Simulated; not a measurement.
# HfTi2 (P-3m1): convergence with wavefunction cutoff

Aim: find how far wavefunction cutoff must go before the results for HfTi2 settle, at PBE. This setting moves, with any that are tied to it; all else stays.

Everything below comes from runs of the program. Logs are shortened: lines on timing, memory, paths and dates and some standing lists are left out, and cuts for length are marked.

### 1 Starting point

The structure is trigonal, space group P-3m1 (No. 164). Conventional cell: a = 3.145 Å, b = 3.145 Å, c = 5.411 Å, α = 90.00°, β = 90.00°, γ = 120.00°. Hf (site symmetry -3m) is surrounded by 6 Ti at 2.31 Å. Ti (site symmetry 3m) is surrounded by 3 Hf at 2.31 Å.

The cell was built by a generator and needn't be a form met in nature.

### 2 With wavefunction cutoff 200 eV

input.yaml reads:

```yaml
crystal:
  lattice:
    - [3.14546521, 0.0, 0.0]
    - [-1.5727326, 2.72405278, 0.0]
    - [0.0, 0.0, 5.41149947]
  atoms:
    - { symbol: Hf, position: [0.0, 0.0, 0.0] }
    - { symbol: Ti, position: [0.66666667, 0.33333333, 0.26280001] }
    - { symbol: Ti, position: [0.33333333, 0.66666667, 0.73719999] }
hamiltonian:
  xc: pbe
  pseudopotentials: { kind: paw_fr }
magnetization:
  noncollinear: true
  spin_orbit: true
kpoints:
  mp_grid: { grid: [8, 8, 4] }
scf:
  occupations: { method: fermi_dirac, width: 0.1 }
output:
  forces: true
  stress: true
  eigenvalues: true
basis:
  ecutwfc: "200 eV"
```

Potentials or basis: built-in PAW.

Command:

```console
$ dft run input.yaml --threads 2 --pin off --max-ram 5632MiB --backend cpu --events-out ev --progress --plain --runs-dir out
```

Output:

```text
Warning: basis.ecutwfc = 200 eV is below the records' recommended 420 eV, and the density's cutoff is lower with it unless basis.ecutrho_ratio is high enough to keep the records' density cutoff: compare with a run at a higher cutoff
Warning: RAYON_NUM_THREADS=2 ignored (pool sized by the plan → 2); use --threads N
Engine: dft, x86_64-unknown-linux-gnu
Pseudopotentials: kind: paw_fr
Pseudopotential: Hf, paw_fr, valence charge 26, recommended cutoff 420 eV (normal), Hf.paw#standard-fr
Pseudopotential: Ti, paw_fr, valence charge 12, recommended cutoff 420 eV (normal), Ti.paw#standard-fr
Functional definition: PBE
  parameter kappa = 0.804
  parameter beta = 0.06672455060314922
  exchange = pbe_x(kappa = kappa, mu = beta*pi^2/3)
  correlation = pbe_c(beta = beta)
non-collinear run that drives no moment, with spin-orbit: no starting moment large enough to seed its density (crystal.atoms[].spin), no starting occupations that ask for one, no magnetisation constraint and no magnetic field, so the semilocal B_xc is pinned to zero
Crystal: 3 atoms, lattice volume = 46.368 Å³
Basis set: ecut = 200 eV, 301 PW (Γ), exchange–correlation on 30×30×50 points (8 copies of the dense FFT grid, shifted against one another)
Bands: 60, of which v1, the nominal top of the filled ones, is band 50 counted from 1 (49 counted from 0)
Symmetry: 12 space group operations + 12 with time reversal
Magnetic group: BNS 164.86 (UNI 1316), of the structure as read, at distance tolerance 3.6e-5 Å
k-points: 35 of 256
Projection manifold: j_resolved (fully-relativistic pseudo-atomic orbitals)
Non-local potential: Hf, projectors of the file, l = 0: 3, l = 1: 4, l = 2: 4, l = 3: 6
Non-local potential: Ti, projectors of the file, l = 0: 3, l = 1: 4, l = 2: 6, l = 3: 2
PAW form: soft (Blöchl's): semilocal exchange-correlation on the pseudo side does not see the compensation charge
PAW one-centre angular grid: Hf, 590 points (default); XC on 64 Gauss nodes
PAW one-centre angular grid: Ti, 590 points (default); XC on 96 Gauss nodes
[... 15 lines left out ...]
SCF iter  11: F=-20717.354737 eV  HF=-20717.354737 eV  |F-HF|=2.07e-9  |Δ(HF+E_count)|=   1.64e-8  Δρ=2.45e-6  dr2=4.03e-9  dr2_m=0.00e0 (ungated)  ethr=2.00e-10  |M|=0.00e0 ∫|m|=0.00e0 μB  |m|>n=0.0e0 m-floor=0.0e0 τ_xc=0.0e0  ⟨swp⟩=4.0  Hψ=2580  notcnv=0
SCF 1 converged in 11 iterations: F = -20717.354737 eV  dr2 = 4.03e-9
SCF converged after 11 iterations
Magnetization: |M| = 0.0000 μB,  M = (+0.0000, +0.0000, +0.0000) μB
Absolute magnetization: 0.0000 μB (∫|m|)
  site 0: m = (+0.0000, +0.0000, +0.0000) μB, |m| = 0.0000 μB  (R = 0.95 Å)
  site 1: m = (+0.0000, +0.0000, +0.0000) μB, |m| = 0.0000 μB  (R = 0.95 Å)
  site 2: m = (+0.0000, +0.0000, +0.0000) μB, |m| = 0.0000 μB  (R = 0.95 Å)
Free energy (F): -20717.354737 eV
Harris-Foulkes:  -20717.354737 eV  (|F-HF|=2.07e-9)
Internal energy: -20717.244892 eV  (E = F + TS)
E sigma→0 (E₀):  -20717.299814 eV
Entropy (-TS):   -0.109845 eV (-36.615 meV/atom)
Fermi energy:    19.416414 eV
--- Per-component energies (eV) ---
  E_band       = -213.208074
  E_kinetic    = 1048.477052
  E_local      = -8174.806935  (includes V_loc(G=0)·N_el)
  E_nonlocal   = -1156.080081
  E_hartree    = 3864.218400
  E_xc         = -513.522161
  E_vxc        = -535.075001  (∫ρ·V_xc dr)
  E_paw        = -9128.978299  (= ΣΔE_a)
  E_vpaw       = 875.833656  (= ΣTr[D̂ρ^β])
  E_aug_tail   = 0.005990  (compensation charges beyond the density's cutoff)
  E_ewald      = -6656.558858
  E_smearing   = -0.109845  (= −TS)
  E_closure    = -0.000000  (closes the sum)
  Σ components = -20717.354737   (vs F -20717.354737, Δ=0.00e0)
--- Forces (eV/Å), atoms counted from 1 ---
  atom   1  Hf     0.00000000    -0.00000000     0.00000000
  atom   2  Ti    -0.00000000     0.00000000     7.54086479
  atom   3  Ti     0.00000000    -0.00000000    -7.54086479
  max |Σ_I F_I| component: 8.88e-16 eV/Å
--- Stress (GPa, compression-positive) ---
       50.046713       0.000000      -0.000000
        0.000000      50.046713      -0.000000
       -0.000000      -0.000000      55.813822
  P = ⅓ Tr σ = 51.9691 GPa (519.691 kbar)
--- Band table (eV; the first three rows and the last of 35) ---
  k-point 0: bands = ["-42.7428", "-42.7428", "-38.4069", "-38.4069", "-38.3361", "-38.3361", "-16.6829", "-16.6829", "-14.6120", "-14.6120", "-14.2063", "-14.2063", "-13.9621", "-13.9621", "-13.9458", "-13.9458", "-13.8908", "-13.8908", "-13.8490", "-13.8490", "-8.5614", "-8.5614", "-8.4539", "-8.4539", "2.7113", "2.7113", "2.7173", "2.7173", "2.7545", "2.7545", "4.5629", "4.5629", "4.5832", "4.5832", "4.5993", "4.5993", "4.6306", "4.6306", "13.1604", "13.1604", "15.7459", "15.7459", "17.4264", "17.4264", "17.5500", "17.5500", "17.6468", "17.6468", "18.1882", "18.1882", "18.2131", "18.2131", "20.0704", "20.0704", "20.2272", "20.2272", "20.2663", "20.2663", "22.3350", "22.3350"]
  k-point 1: bands = ["-42.7563", "-42.7563", "-38.4196", "-38.4196", "-38.3289", "-38.3289", "-16.7188", "-16.7188", "-14.6123", "-14.6123", "-14.3869", "-14.3869", "-14.0652", "-14.0652", "-14.0249", "-14.0249", "-13.9690", "-13.9690", "-13.9315", "-13.9315", "-8.6533", "-8.6533", "-8.4808", "-8.4808", "2.6775", "2.6775", "2.6840", "2.6840", "2.7014", "2.7014", "4.5141", "4.5141", "4.5609", "4.5609", "4.5627", "4.5627", "4.5657", "4.5657", "13.5402", "13.5402", "15.6624", "15.6624", "16.7866", "16.7866", "17.5567", "17.5567", "17.6895", "17.6895", "17.9881", "17.9881", "18.0059", "18.0059", "19.6201", "19.6201", "20.4056", "20.4056", "20.4671", "20.4671", "21.9153", "21.9153"]
  k-point 2: bands = ["-42.7430", "-42.7430", "-38.4264", "-38.4264", "-38.3191", "-38.3191", "-16.6549", "-16.6549", "-14.5109", "-14.5109", "-14.3545", "-14.3545", "-14.0203", "-14.0203", "-13.9409", "-13.9409", "-13.8766", "-13.8766", "-13.8149", "-13.8149", "-8.6463", "-8.6463", "-8.4560", "-8.4560", "2.7143", "2.7143", "2.7281", "2.7281", "2.7441", "2.7441", "4.5614", "4.5614", "4.5895", "4.5895", "4.6018", "4.6018", "4.6337", "4.6337", "14.1975", "14.1975", "15.4935", "15.4935", "15.9924", "15.9924", "17.6721", "17.6721", "17.8574", "17.8574", "18.0457", "18.0457", "18.1143", "18.1143", "19.5673", "19.5673", "20.5557", "20.5557", "20.6662", "20.6662", "22.0153", "22.0153"]
  k-point 34: bands = ["-42.6073", "-42.6073", "-38.3827", "-38.3827", "-38.3793", "-38.3793", "-17.0176", "-17.0176", "-14.7595", "-14.7595", "-14.7237", "-14.7237", "-14.0640", "-14.0640", "-13.9997", "-13.9997", "-13.8750", "-13.8750", "-13.4651", "-13.4651", "-8.6731", "-8.6731", "-8.5313", "-8.5313", "2.7010", "2.7010", "2.7313", "2.7313", "2.7781", "2.7781", "4.5617", "4.5617", "4.5825", "4.5825", "4.6167", "4.6167", "4.6592", "4.6592", "16.3588", "16.3588", "17.6111", "17.6111", "18.3486", "18.3486", "18.5745", "18.5745", "18.7609", "18.7609", "19.0651", "19.0651", "19.6772", "19.6772", "19.9771", "19.9771", "20.3805", "20.3805", "21.8147", "21.8147", "22.4774", "22.4774"]
```

It took 5.2 s on 2 threads of Intel Xeon Platinum 8259CL at 2.50GHz (Skylake/Cascade Lake), shared host; peak memory 0.55 GiB.

What came out:

```yaml
Free_energy: -20717.3547 eV
Pressure: 52.0 GPa
Largest_force: 7.541 eV/Å
Band_gap_on_the_k_mesh: none (metal or under the smearing width)
```

### 3 With wavefunction cutoff 250 eV

Changes to input.yaml since step 2:

```diff
@@ -24,2 +24,2 @@
 basis:
-  ecutwfc: "200 eV"
+  ecutwfc: "250 eV"
```

Potentials or basis: built-in PAW.

Command:

```console
$ dft run input.yaml --threads 2 --pin off --max-ram 5632MiB --backend cpu --events-out ev --progress --plain --runs-dir out
```

It took 6.7 s on 2 threads of Intel Xeon Platinum 8259CL at 2.50GHz (Skylake/Cascade Lake), shared host; peak memory 0.58 GiB.

Results:

* Free energy: -20730.1718 eV
* Pressure: 54.8 GPa
* Largest force: 7.045 eV/Å
* Band gap on the k mesh: none (metal or under the smearing width)

### 4 With wavefunction cutoff 300 eV

Changes to input.yaml since step 3:

```diff
@@ -24,2 +24,2 @@
 basis:
-  ecutwfc: "250 eV"
+  ecutwfc: "300 eV"
```

Command:

```console
$ dft run input.yaml --threads 2 --pin off --max-ram 5632MiB --backend cpu --events-out ev --progress --plain --runs-dir out
```

It took 6.9 s on 2 threads of Intel Xeon Platinum 8259CL at 2.50GHz (Skylake/Cascade Lake), shared host; peak memory 0.6 GiB.

What came out:

* Free energy: -20732.8118 eV
* Pressure: 56.1 GPa
* Largest force: 7.176 eV/Å
* Band gap on the k mesh: none (metal or under the smearing width)

### 5 With wavefunction cutoff 350 eV

Changes to input.yaml since step 4:

```diff
@@ -24,2 +24,2 @@
 basis:
-  ecutwfc: "300 eV"
+  ecutwfc: "350 eV"
```

Command:

```console
$ dft run input.yaml --threads 2 --pin off --max-ram 5632MiB --backend cpu --events-out ev --progress --plain --runs-dir out
```

It took 9.2 s on 2 threads of Intel Xeon Platinum 8259CL at 2.50GHz (Skylake/Cascade Lake), shared host; peak memory 0.62 GiB.

Results:

* Free energy: -20733.1275 eV
* Pressure: 55.6 GPa
* Largest force: 7.193 eV/Å
* Band gap on the k mesh: none (metal or under the smearing width)

### 6 With wavefunction cutoff 400 eV

Changes to input.yaml since step 5:

```diff
@@ -24,2 +24,2 @@
 basis:
-  ecutwfc: "350 eV"
+  ecutwfc: "400 eV"
```

Potentials or basis: built-in PAW.

Command:

```console
$ dft run input.yaml --threads 2 --pin off --max-ram 5632MiB --backend cpu --events-out ev --progress --plain --runs-dir out
```

Wall time 10 s (2 threads of Intel Xeon Platinum 8259CL at 2.50GHz (Skylake/Cascade Lake), shared host); peak memory 0.66 GiB.

Results (log left out):

```
Free energy            : -20733.1520 eV
Pressure               : 55.5 GPa
Largest force          : 7.180 eV/Å
Band gap on the k mesh : none (metal or under the smearing width)
```

### 7 With wavefunction cutoff 450 eV

Changes to input.yaml since step 6:

```diff
@@ -24,2 +24,2 @@
 basis:
-  ecutwfc: "400 eV"
+  ecutwfc: "450 eV"
```

Command:

```console
$ dft run input.yaml --threads 2 --pin off --max-ram 5632MiB --backend cpu --events-out ev --progress --plain --runs-dir out
```

Wall time 12 s (2 threads of Intel Xeon Platinum 8259CL at 2.50GHz (Skylake/Cascade Lake), shared host); peak memory 0.69 GiB.

The run converged. Its results:

- Free energy: -20733.1569 eV
- Pressure: 55.5 GPa
- Largest force: 7.174 eV/Å
- Band gap on the k mesh: none (metal or under the smearing width)

### 8 With wavefunction cutoff 500 eV

Changes to input.yaml since step 7:

```diff
@@ -24,2 +24,2 @@
 basis:
-  ecutwfc: "450 eV"
+  ecutwfc: "500 eV"
```

Command:

```console
$ dft run input.yaml --threads 2 --pin off --max-ram 5632MiB --backend cpu --events-out ev --progress --plain --runs-dir out
```

It took 12 s on 2 threads of Intel Xeon Platinum 8259CL at 2.50GHz (Skylake/Cascade Lake), shared host; peak memory 0.72 GiB.

It converged, with:

* Free energy: -20733.1598 eV
* Pressure: 55.5 GPa
* Largest force: 7.172 eV/Å
* Band gap on the k mesh: none (metal or under the smearing width)

### 9 With wavefunction cutoff 600 eV

Changes to input.yaml since step 8:

```diff
@@ -24,2 +24,2 @@
 basis:
-  ecutwfc: "500 eV"
+  ecutwfc: "600 eV"
```

Potentials or basis: built-in PAW.

Command:

```console
$ dft run input.yaml --threads 2 --pin off --max-ram 5632MiB --backend cpu --events-out ev --progress --plain --runs-dir out
```

It took 17 s on 2 threads of Intel Xeon Platinum 8259CL at 2.50GHz (Skylake/Cascade Lake), shared host; peak memory 0.78 GiB.

Results (log left out):

- Free energy: -20733.1616 eV
- Pressure: 55.4 GPa
- Largest force: 7.170 eV/Å
- Band gap on the k mesh: none (metal or under the smearing width)

### 10 With wavefunction cutoff 800 eV

Changes to input.yaml since step 9:

```diff
@@ -24,2 +24,2 @@
 basis:
-  ecutwfc: "600 eV"
+  ecutwfc: "800 eV"
```

Command:

```console
$ dft run input.yaml --threads 2 --pin off --max-ram 5632MiB --backend cpu --events-out ev --progress --plain --runs-dir out
```

Run time: 27 s. Hardware: 2 threads of Intel Xeon Platinum 8259CL at 2.50GHz (Skylake/Cascade Lake), shared host; peak memory 0.94 GiB.

The run converged. Its results:

```
Free energy            : -20733.1628 eV
Pressure               : 55.4 GPa
Largest force          : 7.170 eV/Å
Band gap on the k mesh : none (metal or under the smearing width)
```

### 11 Result

```
wavefunction cutoff  energy less the tightest run, at zero smearing (meV/atom)  pressure (GPa)  largest force (eV/Å)  SCF cycles  CPU time (s)  peak memory (GiB)
             200 eV                                                    5269.04           51.97                 7.541          11           9.8               0.55
             250 eV                                                     997.13           54.79                 7.045          11            13               0.58
             300 eV                                                     116.90           56.12                 7.176          11            13                0.6
             350 eV                                                      11.75           55.63                 7.193          11            18               0.62
             400 eV                                                       3.59           55.55                 7.180          11            19               0.66
             450 eV                                                       1.96           55.49                 7.174          11            22               0.69
             500 eV                                                       0.99           55.46                 7.172          11            23               0.72
             600 eV                                                       0.40           55.45                 7.170          11            33               0.78
             800 eV                                                       0.00           55.44                 7.170          11            53               0.94
```

Against the tightest run, the energy stays within 1 meV/atom from 500 eV on; the pressure stays within 0.1 GPa from 450 eV on; the largest force stays within 0.005 eV/Å from 450 eV on. The tightest run that finished is the yardstick and may itself not be fully converged.

Caveats: the pressure on the cell as given is tens of GPa; forces of over 1 eV/Å show positions far from the minimum, so gaps and moduli don't describe the material at rest.
